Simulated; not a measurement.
# LiPdC4: a trial structure relaxed

The task: take a trial cell of LiPdC4 to zero force and stress.

Method: DFT PBE, scalar-relativistic, plane waves, PAW.

## (1) The starting structure

Symmetry: P4/mmm, No. 123, tetragonal system. Conventional cell: a = 3.623 Å, b = 3.623 Å, c = 5.123 Å, α = 90.00°, β = 90.00°, γ = 90.00°. Li (site symmetry 4/mmm) has 8 C at 2.22 Å as nearest neighbours. Around Pd (site symmetry 4/mmm) lie 8 C at 2.22 Å. C (site symmetry 2mm) is surrounded by 2 Li at 2.22 Å and 2 Pd at 2.22 Å.

Structure file:

```
CELL_PARAMETERS angstrom
3.62280 0.00000 0.00000
0.00000 3.62280 0.00000
0.00000 0.00000 5.12341
ATOMIC_POSITIONS crystal
Li 0.00000 0.00000 0.00000
Pd 0.50000 0.50000 0.50000
C 0.50000 0.00000 0.25000
C 0.00000 0.50000 0.75000
C 0.50000 0.00000 0.75000
C 0.00000 0.50000 0.25000
```

The cell is invented: ordered mixture on the cation sites of fluorite (P4/mmm, No. 123). Its size is a rough estimate.

## (2) A first look at the guess

input.yaml reads:

```yaml
crystal:
  lattice:
    - [3.62279533, 0.0, 0.0]
    - [0.0, 3.62279533, 0.0]
    - [0.0, 0.0, 5.12340629]
  atoms:
    - { symbol: Li, position: [0.0, 0.0, 0.0] }
    - { symbol: Pd, position: [0.5, 0.5, 0.5] }
    - { symbol: C, position: [0.5, 0.0, 0.25] }
    - { symbol: C, position: [0.0, 0.5, 0.75] }
    - { symbol: C, position: [0.5, 0.0, 0.75] }
    - { symbol: C, position: [0.0, 0.5, 0.25] }
basis:
  ecutwfc: 420
kpoints:
  mp_grid: { grid: [6, 6, 4] }
hamiltonian:
  xc: pbe
scf:
  occupations: { method: gaussian, width: 0.1 }
  lower_state_search: "off"
output:
  forces: true
  stress: true
  eigenvalues: true
```

The run is started by

```sh
> dft run input.yaml --threads 1 --pin off --max-ram 2048MiB --backend cpu --events-out ev --progress --plain --runs-dir out
```

The program printed, shortened:

```text
[...]
SCF converged after 7 iterations
Free energy (F): -8165.780304 eV
[...]
E sigma→0 (E₀):  -8165.771227 eV
Entropy (-TS):   -0.018152 eV (-3.025 meV/atom)
Fermi energy:    7.859114 eV
[...]
--- Forces (eV/Å), atoms counted from 1 ---
  atom   1  Li     0.00000000    -0.00000000     0.00000000
  atom   2  Pd     0.00000000     0.00000000     0.00000000
  atom   3  C      0.00000000     0.00000000     0.05504487
  atom   4  C      0.00000000     0.00000000    -0.05504487
  atom   5  C      0.00000000     0.00000000    -0.05504487
  atom   6  C      0.00000000     0.00000000     0.05504487
[...]
--- Stress (GPa, compression-positive) ---
      -12.618481       0.000000       0.000000
        0.000000     -12.618481       0.000000
        0.000000       0.000000     -16.558520
  P = ⅓ Tr σ = -13.9318 GPa (-139.318 kbar)
--- Band table (eV; the first three rows and the last of 30) ---
  k-point 0: bands = ["-77.9417", "-43.6293", "-43.6293", "-43.6041", "-35.9681", "-4.9730", "-2.1676", "-1.2801", "2.0043", "2.3765", "2.3765", "2.4820", "4.3416", "4.5597", "4.8981", "4.8981", "5.6542", "9.0109", "9.0109", "10.1475", "10.1871", "10.1871", "10.1998", "11.9205", "12.4304"]
[...]
```

Wall time 3.1 s (1 thread of Arm Neoverse V1, shared host); peak memory 0.32 GiB.

The probe gives pressure -13.9 GPa, largest force 0.06 eV/Å, gap on this mesh none (metal). A cheap, loose relaxation comes first.

## (3) Coarse relaxation

input.yaml: that of step 2 with these lines changed.

```diff
@@ -25 +25,6 @@
   eigenvalues: true
+relax:
+  adjacent_minimum: "off"
+  f_tol: 0.04
+  max_steps: 70
+  cell: { stress_tol: 0.4 }
```

The run is started by

```sh
> dft run input.yaml --threads 1 --pin off --max-ram 2048MiB --backend cpu --events-out ev --progress --plain --runs-dir out
```

The program printed:

```text
Warning: RAYON_NUM_THREADS=1 ignored (pool sized by the plan → 1); use --threads N
Engine: dft, aarch64-unknown-linux-gnu
Pseudopotentials: kind: paw
Pseudopotential: Li, paw, valence charge 3, recommended cutoff 420 eV (normal), Li.paw
Pseudopotential: Pd, paw, valence charge 18, recommended cutoff 420 eV (normal), Pd.paw
Pseudopotential: C, paw, valence charge 4, recommended cutoff 420 eV (normal), C.paw
Functional definition: PBE
  parameter kappa = 0.804
  parameter beta = 0.06672455060314922
  exchange = pbe_x(kappa = kappa, mu = beta*pi^2/3)
  correlation = pbe_c(beta = beta)
Crystal: 6 atoms, lattice volume = 67.243 Å³
Basis set: ecut = 420 eV, 1297 PW (Γ), exchange–correlation on 50×50×72 points (8 copies of the dense FFT grid, shifted against one another)
Bands: 25, of which v1, the nominal top of the filled ones, is band 19 counted from 1 (18 counted from 0)
Symmetry: 16 space group operations
Space group: P4/mmm (ITA 123), of the structure as read, at distance tolerance 4.1e-5 Å
k-points: 30 of 144
Non-local potential: Li, projectors of the file, l = 0: 3, l = 1: 2, l = 2: 1
Non-local potential: Pd, projectors of the file, l = 0: 2, l = 1: 2, l = 2: 2, l = 3: 1
Non-local potential: C, projectors of the file, l = 0: 2, l = 1: 2, l = 2: 1
PAW form: soft (Blöchl's): semilocal exchange-correlation on the pseudo side does not see the compensation charge
PAW one-centre angular grid: Li, 110 points (default); XC on 64 Gauss nodes
PAW one-centre angular grid: Pd, 590 points (default); XC on 64 Gauss nodes
PAW one-centre angular grid: C, 110 points (default); XC on 64 Gauss nodes
Initial density: superposition of atomic densities (neutral atoms: chi_scale 0, normalization atom), corrected by the library's trained network
Initial wavefunctions: pseudopotential atomic-orbital guess
Functional: x = pbe(κ = 0.804, μ = 0.2195149727645171), c = pbe(β = 0.06672455060314922)
SCF iter   1: F=—  HF=-8165.804463 eV  |F-HF|=—  |Δ(HF+E_count)|=         —  Δρ=1.37e-2  dr2=1.89e-1  ethr=1.77e-3  ⟨swp⟩=5.6  Hψ=3212  notcnv=0
preconditioner: auto → Kerker (q_TF=auto, 2.470 Å⁻¹)  [metal: Δε(μ)=0.086 eV  Ē_g=7.247 eV  σ=0.100 eV  W_gap=0.40  n_scr=20 (ndim 8)  ℏωp=23.5 eV  f_vac=0.006  D(μ)=3.78/eV (n_scr^D=36)]
SCF iter   2: F=—  HF=-8165.783447 eV  |F-HF|=—  |Δ(HF+E_count)|=   2.10e-2  Δρ=5.28e-3  dr2=3.08e-2  ethr=5.11e-4  ⟨swp⟩=1.4  Hψ=1003  notcnv=0  defer=9
SCF iter   3: F=—  HF=-8165.780122 eV  |F-HF|=—  |Δ(HF+E_count)|=   3.33e-3  Δρ=1.34e-3  dr2=1.72e-3  ethr=8.32e-5  ⟨swp⟩=2.0  Hψ=830  notcnv=0  defer=9
SCF iter   4: F=—  HF=-8165.780120 eV  |F-HF|=—  |Δ(HF+E_count)|=   1.98e-6  Δρ=3.48e-4  dr2=1.14e-4  ethr=4.66e-6  ⟨swp⟩=2.4  Hψ=1040  notcnv=0  defer=9
SCF iter   5: F=—  HF=-8165.780203 eV  |F-HF|=—  |Δ(HF+E_count)|=   8.35e-5  Δρ=9.89e-5  dr2=1.06e-5  ethr=3.09e-7  ⟨swp⟩=2.0  Hψ=1066  notcnv=0  defer=9
SCF iter   6: F=—  HF=-8165.780303 eV  |F-HF|=—  |Δ(HF+E_count)|=   9.98e-5  Δρ=2.47e-5  dr2=7.76e-7  ethr=2.88e-8  ⟨swp⟩=2.0  Hψ=1105  notcnv=0  defer=9
SCF iter   7: F=-8165.780304 eV  HF=-8165.780304 eV  |F-HF|=1.50e-8  |Δ(HF+E_count)|=   5.27e-7  Δρ=5.23e-6  dr2=3.83e-8  ethr=2.70e-10  ⟨swp⟩=7.6  Hψ=3015  notcnv=0
SCF 1 converged in 7 iterations: F = -8165.780304 eV  dr2 = 3.83e-8
relax step   1: F+E_penalty+E_count = -8165.78030365 eV  Δ(F+E_penalty+E_count) = +0.000e0 eV  max|allowed force component| = 5.504e-2 eV/Å  Δτ_max = 0.0000 Å  P = -13.932 GPa  Ω = 67.243 Å³  (7 SCF iters, dr2 threshold 1.00e-7 eV, accepted)
Crystal: 6 atoms, lattice volume = 61.072 Å³
Basis set: ecut = 420 eV, 1197 PW (Γ), exchange–correlation on 50×50×72 points (8 copies of the dense FFT grid, shifted against one another)
Initial density: handed on by an earlier stage of this run
Initial wavefunctions: those handed on with the density
iter 1 solved again at ethr=2.62e-3 eV; its pass at ethr=3.10e-3 eV (dr2=9.70e-1 eV) is discarded
SCF iter   1: F=—  HF=-8166.418042 eV  |F-HF|=—  |Δ(HF+E_count)|=         —  Δρ=2.85e-2  dr2=9.76e-1  ethr=2.62e-3  ⟨swp⟩=1.0  Hψ=4016  notcnv=0
preconditioner: auto → Kerker (q_TF=auto, 2.510 Å⁻¹)  [metal: Δε(μ)=0.046 eV  Ē_g=7.599 eV  σ=0.100 eV  W_gap=0.24  n_scr=14 (ndim 8)  ℏωp=24.7 eV  f_vac=0.001  D(μ)=1.91/eV (n_scr^D=14)]
SCF iter   2: F=—  HF=-8166.318020 eV  |F-HF|=—  |Δ(HF+E_count)|=   1.00e-1  Δρ=1.30e-2  dr2=2.52e-1  ethr=2.62e-3  ⟨swp⟩=1.8  Hψ=831  notcnv=0
preconditioner: auto → none  [insulator: Δε(μ)=0.128 eV  Ē_g=7.657 eV  σ=0.100 eV  W_gap=0.56  n_scr=14 (ndim 8)  ℏωp=24.7 eV  f_vac=0.001  D(μ)=1.95/eV (n_scr^D=14)  ε∞_Penn≈11.4]
SCF iter   3: F=—  HF=-8166.276816 eV  |F-HF|=—  |Δ(HF+E_count)|=   4.12e-2  Δρ=4.90e-3  dr2=1.68e-2  ethr=6.82e-4  ⟨swp⟩=2.0  Hψ=1152  notcnv=0  defer=24
SCF iter   4: F=—  HF=-8166.272926 eV  |F-HF|=—  |Δ(HF+E_count)|=   3.89e-3  Δρ=9.36e-4  dr2=1.20e-3  ethr=4.55e-5  ⟨swp⟩=2.0  Hψ=1136  notcnv=0  defer=25
SCF iter   5: F=—  HF=-8166.272706 eV  |F-HF|=—  |Δ(HF+E_count)|=   2.20e-4  Δρ=3.15e-4  dr2=1.66e-5  ethr=3.24e-6  ⟨swp⟩=2.0  Hψ=1012  notcnv=0  defer=25
SCF iter   6: F=—  HF=-8166.272721 eV  |F-HF|=—  |Δ(HF+E_count)|=   1.47e-5  Δρ=4.84e-5  dr2=1.45e-6  ethr=4.48e-8  ⟨swp⟩=2.5  Hψ=1256  notcnv=0  defer=24
SCF iter   7: F=-8166.272721 eV  HF=-8166.272721 eV  |F-HF|=9.67e-10  |Δ(HF+E_count)|=   1.43e-7  Δρ=3.36e-6  dr2=5.58e-9  ethr=1.62e-9  ⟨swp⟩=7.4  Hψ=3050  notcnv=0
SCF 2 converged in 7 iterations: F = -8166.272721 eV  dr2 = 5.58e-9
relax step   2: F+E_penalty+E_count = -8166.27272102 eV  Δ(F+E_penalty+E_count) = -4.924e-1 eV  max|allowed force component| = 6.421e-1 eV/Å  Δτ_max = 0.0284 Å  P = -5.958 GPa  Ω = 61.072 Å³  energy of the carried Pulay correction = +1.021e-2 eV  (7 SCF iters, dr2 threshold 6.00e-7 eV, accepted)
Crystal: 6 atoms, lattice volume = 56.853 Å³
Basis set: ecut = 420 eV, 1123 PW (Γ), exchange–correlation on 50×50×72 points (8 copies of the dense FFT grid, shifted against one another)
iter 1 solved again at ethr=1.32e-3 eV; its pass at ethr=3.10e-3 eV (dr2=4.90e-1 eV) is discarded
SCF iter   1: F=—  HF=-8166.838094 eV  |F-HF|=—  |Δ(HF+E_count)|=         —  Δρ=2.30e-2  dr2=4.92e-1  ethr=1.32e-3  ⟨swp⟩=1.0  Hψ=4152  notcnv=0
preconditioner: auto → Kerker (q_TF=auto, 2.540 Å⁻¹)  [metal: Δε(μ)=0.077 eV  Ē_g=8.065 eV  σ=0.100 eV  W_gap=0.41  n_scr=18 (ndim 8)  ℏωp=25.6 eV  f_vac=0.001  D(μ)=3.41/eV (n_scr^D=36)]
SCF iter   2: F=—  HF=-8166.790735 eV  |F-HF|=—  |Δ(HF+E_count)|=   4.74e-2  Δρ=1.09e-2  dr2=1.34e-1  ethr=1.32e-3  ⟨swp⟩=1.6  Hψ=795  notcnv=0
SCF iter   3: F=—  HF=-8166.770012 eV  |F-HF|=—  |Δ(HF+E_count)|=   2.07e-2  Δρ=2.79e-3  dr2=1.18e-2  ethr=3.61e-4  ⟨swp⟩=1.2  Hψ=779  notcnv=0
SCF iter   4: F=—  HF=-8166.767991 eV  |F-HF|=—  |Δ(HF+E_count)|=   2.02e-3  Δρ=6.56e-4  dr2=3.53e-4  ethr=3.19e-5  ⟨swp⟩=1.6  Hψ=988  notcnv=0
SCF iter   5: F=—  HF=-8166.767900 eV  |F-HF|=—  |Δ(HF+E_count)|=   9.03e-5  Δρ=1.69e-4  dr2=2.12e-5  ethr=9.54e-7  ⟨swp⟩=2.2  Hψ=1093  notcnv=0
SCF iter   6: F=—  HF=-8166.767901 eV  |F-HF|=—  |Δ(HF+E_count)|=   7.57e-7  Δρ=3.75e-5  dr2=1.19e-6  ethr=5.73e-8  ⟨swp⟩=2.2  Hψ=1088  notcnv=0
SCF iter   7: F=-8166.767901 eV  HF=-8166.767901 eV  |F-HF|=8.80e-8  |Δ(HF+E_count)|=   2.13e-7  Δρ=1.22e-5  dr2=1.31e-7  ethr=1.62e-9  ⟨swp⟩=6.8  Hψ=3128  notcnv=0
the search or the solves at the SCF's close seem to have found levels that the self-consistency loop had missed (the run counts 2). By its estimate they hold under 1e-12 electrons; where the run keeps them, the occupations were computed again with them
SCF 3 converged in 7 iterations: F = -8166.767901 eV  dr2 = 1.31e-7
relax step   3: F+E_penalty+E_count = -8166.76790134 eV  Δ(F+E_penalty+E_count) = -4.952e-1 eV  max|allowed force component| = 1.547e0 eV/Å  Δτ_max = 0.0660 Å  P = -1.070 GPa  Ω = 56.853 Å³  energy of the carried Pulay correction = +1.777e-2 eV  (7 SCF iters, dr2 threshold 6.00e-7 eV, accepted)
[... from here on, the SCF cycles and remarks between the steps are left out ...]
relax step   4: F+E_penalty+E_count = -8167.75125230 eV  Δ(F+E_penalty+E_count) = -9.834e-1 eV  max|allowed force component| = 2.846e0 eV/Å  Δτ_max = 0.0853 Å  P = +0.108 GPa  Ω = 53.491 Å³  energy of the carried Pulay correction = +2.418e-2 eV  (7 SCF iters, dr2 threshold 6.00e-7 eV, accepted)
relax step   5: F+E_penalty+E_count = -8169.40225668 eV  Δ(F+E_penalty+E_count) = -1.651e0 eV  max|allowed force component| = 3.762e0 eV/Å  Δτ_max = 0.1000 Å  P = +6.620 GPa  Ω = 50.545 Å³  energy of the carried Pulay correction = +3.010e-2 eV  (8 SCF iters, dr2 threshold 6.00e-7 eV, accepted)
relax step   6: F+E_penalty+E_count = -8170.80437208 eV  Δ(F+E_penalty+E_count) = -1.402e0 eV  max|allowed force component| = 8.592e-1 eV/Å  Δτ_max = 0.1032 Å  P = +28.202 GPa  Ω = 48.201 Å³  energy of the carried Pulay correction = +3.502e-2 eV  (8 SCF iters, dr2 threshold 6.00e-7 eV, accepted)
relax step   7: F+E_penalty+E_count = -8171.73784158 eV  Δ(F+E_penalty+E_count) = -9.335e-1 eV  max|allowed force component| = 1.616e0 eV/Å  Δτ_max = 0.0433 Å  P = +21.725 GPa  Ω = 52.591 Å³  energy of the carried Pulay correction = +2.596e-2 eV  (7 SCF iters, dr2 threshold 6.00e-7 eV, accepted)
relax step   8: F+E_penalty+E_count = -8172.11231865 eV  Δ(F+E_penalty+E_count) = -3.745e-1 eV  max|allowed force component| = 1.921e0 eV/Å  Δτ_max = 0.0311 Å  P = -3.213 GPa  Ω = 59.057 Å³  energy of the carried Pulay correction = +1.376e-2 eV  (8 SCF iters, dr2 threshold 6.00e-7 eV, accepted)
relax step   9: F+E_penalty+E_count = -8172.28850180 eV  Δ(F+E_penalty+E_count) = -1.762e-1 eV  max|allowed force component| = 4.581e-1 eV/Å  Δτ_max = 0.0065 Å  P = +1.455 GPa  Ω = 59.907 Å³  energy of the carried Pulay correction = +1.225e-2 eV  (7 SCF iters, dr2 threshold 6.00e-7 eV, accepted)
relax step  10: F+E_penalty+E_count = -8172.30634994 eV  Δ(F+E_penalty+E_count) = -1.785e-2 eV  max|allowed force component| = 1.813e-1 eV/Å  Δτ_max = 0.0082 Å  P = -0.039 GPa  Ω = 60.139 Å³  energy of the carried Pulay correction = +1.184e-2 eV  (6 SCF iters, dr2 threshold 6.00e-7 eV, accepted)
relax step  11: F+E_penalty+E_count = -8172.30815117 eV  Δ(F+E_penalty+E_count) = -1.801e-3 eV  max|allowed force component| = 1.415e-1 eV/Å  Δτ_max = 0.0057 Å  P = +0.238 GPa  Ω = 60.382 Å³  energy of the carried Pulay correction = +1.141e-2 eV  (5 SCF iters, dr2 threshold 6.00e-7 eV, accepted)
relax step  12: F+E_penalty+E_count = -8172.30983611 eV  Δ(F+E_penalty+E_count) = -1.685e-3 eV  max|allowed force component| = 1.564e-1 eV/Å  Δτ_max = 0.0072 Å  P = +0.025 GPa  Ω = 60.842 Å³  energy of the carried Pulay correction = +1.061e-2 eV  (6 SCF iters, dr2 threshold 6.00e-7 eV, accepted)
relax step  13: F+E_penalty+E_count = -8172.30429746 eV  Δ(F+E_penalty+E_count) = +5.539e-3 eV  max|allowed force component| = 2.789e-1 eV/Å  Δτ_max = 0.0144 Å  P = -0.420 GPa  Ω = 61.823 Å³  energy of the carried Pulay correction = +8.912e-3 eV  (6 SCF iters, dr2 threshold 6.00e-7 eV, rejected (line search))
relax step  14: F+E_penalty+E_count = -8172.31035641 eV  Δ(F+E_penalty+E_count) = -5.203e-4 eV  max|allowed force component| = 3.585e-2 eV/Å  Δτ_max = 0.0029 Å  P = +0.012 GPa  Ω = 61.100 Å³  energy of the carried Pulay correction = +1.016e-2 eV  (7 SCF iters, accepted)
relax step  15: F+E_penalty+E_count = -8172.35162465 eV  Δ(F+E_penalty+E_count) = -4.127e-2 eV  max|allowed force component| = 5.183e-2 eV/Å  Δτ_max = 0.0000 Å  P = +0.758 GPa  Ω = 61.100 Å³  stress off target by 1.34e0 GPa  SCF on the basis re-selected at this cell (its energy is not comparable with the rows above)  (7 SCF iters)
relax step  16: F+E_penalty+E_count = -8172.35360933 eV  Δ(F+E_penalty+E_count) = -1.985e-3 eV  max|allowed force component| = 1.225e-2 eV/Å  Δτ_max = 0.0002 Å  P = +0.066 GPa  Ω = 61.743 Å³  energy of the carried Pulay correction = -1.417e-3 eV  (6 SCF iters, dr2 threshold 6.00e-7 eV, accepted)
iter 1 solved again at ethr=6.87e-8 eV; its pass at ethr=3.10e-3 eV (dr2=2.54e-5 eV) is discarded
SCF iter   1: F=—  HF=-8172.354967 eV  |F-HF|=—  |Δ(HF+E_count)|=         —  Δρ=1.21e-4  dr2=5.10e-7  ethr=6.87e-8  ⟨swp⟩=3.7  Hψ=5346  notcnv=0
preconditioner: auto → LDOS  [metal: Δε(μ)=0.009 eV  Ē_g=9.294 eV  σ=0.100 eV  W_gap=0.05  n_scr=18 (ndim 8)  ℏωp=24.6 eV  f_vac=0.027  D(μ)=4.31/eV (n_scr^D=48)  β→1.0]
SCF iter   2: F=—  HF=-8172.355182 eV  |F-HF|=—  |Δ(HF+E_count)|=   2.15e-4  Δρ=1.20e-5  dr2=4.48e-8  ethr=1.38e-9  ⟨swp⟩=2.1  Hψ=1190  notcnv=0
SCF iter   3: F=-8172.355182 eV  HF=-8172.355182 eV  |F-HF|=3.52e-9  |Δ(HF+E_count)|=   5.55e-9  Δρ=3.20e-6  dr2=3.64e-9  ethr=1.04e-11  ⟨swp⟩=3.9  Hψ=3528  notcnv=0
SCF 17 converged in 3 iterations: F = -8172.355182 eV  dr2 = 3.64e-9
relax step  17: F+E_penalty+E_count = -8172.35518211 eV  Δ(F+E_penalty+E_count) = -1.573e-3 eV  max|allowed force component| = 1.191e-2 eV/Å  Δτ_max = 0.0000 Å  P = +0.098 GPa  Ω = 61.743 Å³  stress off target by 1.77e-1 GPa  SCF on the basis re-selected at this cell (its energy is not comparable with the rows above)  (3 SCF iters)
basis re-selected at this cell: Δ(F+E_penalty+E_count) = -1.573e-3 eV, ΔP = +0.032 GPa vs the last step (what re-selecting the basis moved, of the pressure what is left beyond the Pulay correction that the steps carried, after the strain that the cell walked since its last selection, with what the two solves' SCF thresholds leave and, on support functions, any second-order correction that the steps lacked; it is no measure of the basis error at this ecutwfc). This SCF's stress stands 1.77e-1 GPa from its target on what of the cell is left free (relax.cell.stress_tol is 4.00e-1 GPa) and its largest allowed force component is 1.19e-2 eV/Å (relax.f_tol is 4.00e-2 eV/Å): within both
SCF converged after 3 iterations
Free energy (F): -8172.355182 eV
Harris-Foulkes:  -8172.355182 eV  (|F-HF|=3.52e-9)
Internal energy: -8172.333645 eV  (E = F + TS)
E sigma→0 (E₀):  -8172.344414 eV
Entropy (-TS):   -0.021537 eV (-3.589 meV/atom)
Fermi energy:    8.912971 eV
--- Per-component energies (eV) ---
  E_band       = -383.832870
  E_kinetic    = 873.438542
  E_local      = -3207.958203  (includes V_loc(G=0)·N_el)
  E_nonlocal   = 295.788637
  E_hartree    = 1236.637151
  E_xc         = -365.848854
  E_vxc        = -455.725037  (∫ρ·V_xc dr)
  E_paw        = -4164.076992  (= ΣΔE_a)
  E_vpaw       = -362.654839  (= ΣTr[D̂ρ^β])
  E_aug_tail   = 0.000254  (compensation charges beyond the density's cutoff)
  E_ewald      = -2840.314179
  E_smearing   = -0.021537  (= −TS)
  E_closure    = -0.000000  (closes the sum)
  Σ components = -8172.355182   (vs F -8172.355182, Δ=0.00e0)
--- Forces (eV/Å), atoms counted from 1 ---
  atom   1  Li     0.00000000    -0.00000000     0.00000000
  atom   2  Pd    -0.00000000     0.00000000     0.00000000
  atom   3  C      0.00000000     0.00000000     0.01190962
  atom   4  C      0.00000000     0.00000000    -0.01190962
  atom   5  C      0.00000000     0.00000000    -0.01190962
  atom   6  C      0.00000000     0.00000000     0.01190962
  max |Σ_I F_I| component: 6.94e-18 eV/Å
--- Stress (GPa, compression-positive) ---
        0.177016       0.000000       0.000000
        0.000000       0.177016       0.000000
        0.000000       0.000000      -0.060508
  P = ⅓ Tr σ = 0.0978 GPa (0.978 kbar)
--- Band table (eV; the first three rows and the last of 30) ---
  k-point 0: bands = ["-76.5572", "-42.2865", "-42.2865", "-42.1103", "-35.6758", "-6.4137", "-4.4899", "2.5519", "3.1432", "3.6825", "3.6938", "3.6938", "5.0344", "5.0344", "5.7622", "6.0198", "6.3798", "7.3963", "7.3963", "9.5656", "13.4670", "13.4670", "15.2774", "16.0288", "16.0288"]
  k-point 1: bands = ["-76.5571", "-42.2863", "-42.2863", "-42.1120", "-35.6755", "-6.2068", "-4.3687", "0.6271", "2.2035", "3.2008", "3.2008", "5.6138", "5.7734", "5.7734", "5.7840", "6.6085", "7.6148", "8.0062", "8.0062", "9.5517", "11.8352", "11.8352", "14.8291", "14.8291", "15.3892"]
  k-point 2: bands = ["-76.5571", "-42.2861", "-42.2861", "-42.1137", "-35.6753", "-5.9665", "-4.2353", "-0.3920", "1.5278", "2.8932", "2.8932", "5.8059", "6.2105", "6.4047", "6.4047", "7.7121", "8.6594", "9.5002", "9.5114", "9.5114", "9.6481", "9.6481", "13.8286", "13.8286", "15.8076"]
  k-point 29: bands = ["-76.5570", "-42.2883", "-42.2883", "-42.1133", "-35.6742", "-5.2776", "-5.2776", "1.8113", "1.8113", "3.4127", "4.1428", "4.7105", "5.0570", "5.0570", "5.2262", "6.1783", "7.0201", "8.3391", "8.4478", "9.6793", "10.3337", "10.3337", "14.7916", "16.1899", "20.4422"]
--- Relaxed structure (15 steps of the walk, 14 accepted, 2 SCFs on fresh bases) ---
  F+E_penalty+E_count = -8172.35518211 eV   max|allowed force component| = 1.191e-2 eV/Å   (the final SCF, on the basis selected at the relaxed cell)
  cell:  # Å, volume = 61.7431 Å³
    - [4.020091267013656, -3.839121560399619e-33, 0.0]
    - [7.935614398591392e-34, 4.020091267013657, 0.0]
    - [0.0, 0.0, 3.8204670806101086]
  atoms:
    - { symbol: Li, position: [-6.160634917129727e-36, 8.548746205230572e-36, -3.809114093260613e-19] }
    - { symbol: Pd, position: [0.5, 0.49999999999999994, 0.49999999999999994] }
    - { symbol: C, position: [0.5, -3.0076358106661426e-35, 0.16945124833183153] }
    - { symbol: C, position: [-4.17850254800602e-34, 0.49999999999999994, 0.8305487516681682] }
    - { symbol: C, position: [0.5, -6.745549131171819e-35, 0.8305487516681682] }
    - { symbol: C, position: [1.0452313174006634e-35, 0.49999999999999994, 0.16945124833183153] }
```

Wall time 63 s (1 thread of Arm Neoverse V1, shared host); peak memory 0.35 GiB.

Relaxation path:

| step | energy from step 1 (eV/cell) | largest force component (eV/Å) | pressure (GPa) | volume (Å³) |
| --- | --- | --- | --- | --- |
| 1 | 0.0000 | 0.0550 | -13.93 | 67.24 |
| 2 | -0.4924 | 0.6421 | -5.96 | 61.07 |
| 3 | -0.9876 | 1.5475 | -1.07 | 56.85 |
| 4 | -1.9709 | 2.8455 | 0.11 | 53.49 |
| 5 | -3.6220 | 3.7620 | 6.62 | 50.55 |
| 6 | -5.0241 | 0.8592 | 28.20 | 48.20 |
| 7 | -5.9575 | 1.6157 | 21.73 | 52.59 |
| 8 | -6.3320 | 1.9211 | -3.21 | 59.06 |
| 9 | -6.5082 | 0.4581 | 1.45 | 59.91 |
| 10 | -6.5260 | 0.1813 | -0.04 | 60.14 |
| 11 | -6.5278 | 0.1415 | 0.24 | 60.38 |
| 12 | -6.5295 | 0.1564 | 0.03 | 60.84 |
| 13 | -6.5240 | 0.2789 | -0.42 | 61.82 |
| 14 | -6.5301 | 0.0359 | 0.01 | 61.10 |
| 15 | -6.5713 | 0.0518 | 0.76 | 61.10 |
| 16 | -6.5733 | 0.0123 | 0.07 | 61.74 |
| 17 | -6.5749 | 0.0119 | 0.10 | 61.74 |

Step 1 is the start. Steps 15, 17 each repeat the geometry before them on a plane-wave basis chosen anew, so the energy can jump there without any move. Step 13 was tried and not accepted.

|  | before | after | change |
| --- | --- | --- | --- |
| a (Å) | 3.623 | 4.020 | +11.0 % |
| b (Å) | 3.623 | 4.020 | +11.0 % |
| c (Å) | 5.123 | 3.820 | -25.4 % |
| volume (Å³/atom) | 11.21 | 10.29 | -8.2 % |
| shortest distance (Å) | 2.219 | 1.295 | -41.6 % |
| space group (0.01 Å) | P4/mmm | P4/mmm | same |

Forces and stress were held to the start's 16 operations: a distortion of lower symmetry was not tested.

(Continued in part 2 of 2.)
